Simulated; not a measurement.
C3H6STe, SMILES CC(=S)C[TeH]: vertical energies of changing the electron count, run with the DFT code, driven from Python.

Script `c3h6ste.py`:
```python
"""Removing and adding an electron on C3H6STe at fixed geometry."""

import dft


def single_point(molecule, charge=0, unpaired=0):
    calc = (
        molecule.calculation()
        .basis(gaussian="def2-SVPD")
        .functional("pbe0", dispersion="d3bj")
    )
    if charge:
        calc = calc.charge(charge)
    if unpaired:
        calc = calc.spin("collinear", total=unpaired)
    return calc.run().report["free_energy_ev"]

GEOMETRY = """
C     1.05080    0.02950    1.07410
C     0.57950    0.17190   -0.37990
S     1.29700    1.02350   -1.28720
C    -0.50200   -0.62290   -0.90690
Te   -2.28360    0.61570   -1.26940
H     2.03890   -0.30330    1.13110
H     0.98530    1.07810    1.54580
H     0.37150   -0.58890    1.62230
H    -0.87170   -1.39530   -0.12890
H    -0.29550   -1.15030   -1.82320
H    -2.30500    1.08490    0.44290
"""

system = dft.Crystal.molecule()
for line in GEOMETRY.strip().splitlines():
    symbol, *xyz = line.split()
    system = system.atom(symbol, [float(v) for v in xyz])

# delta-SCF style differences, no relaxation
parent = single_point(system, 0, 0)
cation = single_point(system, 1, 1)
print(f"E(N)   = {parent:.5f} eV")
print(f"E(N-1) = {cation:.5f} eV  (1 unpaired)")
print(f"vertical ionisation energy {cation - parent:.3f} eV")
anion = single_point(system, -1, 1)
print(f"E(N+1) = {anion:.5f} eV  (1 unpaired)")
print(f"vertical electron affinity {parent - anion:.3f} eV" + ("" if anion < parent else " (unbound in this basis)"))
print(f"fundamental gap IP - EA = {cation + anion - 2 * parent:.3f} eV")
```

What does it cost to change the electron count at this fixed geometry?

At this unrelaxed geometry removing an electron costs 8.03 eV and adding one releases 0.52 eV.

The output:

```console
$ python c3h6ste.py
E(N)   = -21322.43592 eV
E(N-1) = -21314.40399 eV  (1 unpaired)
vertical ionisation energy 8.032 eV
E(N+1) = -21322.96013 eV  (1 unpaired)
vertical electron affinity 0.524 eV
fundamental gap IP - EA = 7.508 eV
```

Notes:
- Total energies depend on the basis set; only differences at equal settings carry meaning.
- The geometry is a force-field or estimated start, not a minimum of this method, and the basis set is short of its limit. All parts are taken at fixed geometry, without zero-point energy. At an unrelaxed start these energies can be a whole eV from those at the minimum, and a small affinity can change sign.
- def2 sets replace the cores of elements past krypton by effective core potentials.
- Wall time of the script: 2.4 min on 1 thread of Arm Neoverse N1 (shared host), peak memory 0.69 GiB.
